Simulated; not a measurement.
# Pb: a trial structure relaxed, part 2 of 2

The task: take a trial cell of Pb to zero force and stress.

DFT PBE, scalar-relativistic, plane waves, PAW. Earlier steps stand in the parts before.

**5. Summary of results**

The summary covers parts 1 to 2. Changes of volume or cell count from the first structure of part 1.

```
                              quantity                                 value
symmetry at the end (tolerance 0.05 Å)           layer group p6/mmm (No. 80)
                          relaxed cell  a = 3.298 Å, b = 3.298 Å, γ = 120.0°
                                  area                          9.42 Å²/atom
    thickness between outermost nuclei                                0.00 Å
        energy over the standard state                         +0.47 eV/atom
                       gap on the mesh                          none (metal)
```

**Reading.** The layer group p6/mmm (No. 80) is kept, and the area per atom shrinks by 36.9 % from the first guess. It lies above the element's standard state, so it is metastable at best. No finished test with a distortion of lower symmetry is shown, so the end may be a saddle point. The runs treat Pb without spin-orbit coupling.

Wall-clock times, where recorded: PBE single point, 6.7 s; PBE cell relaxation (2 runs), 60 to 65 s each. They ran on one thread of Intel Xeon at 2.5 GHz (Skylake/Cascade Lake). This isn't a like-for-like benchmark. The hosts were shared, and the program was a development build.
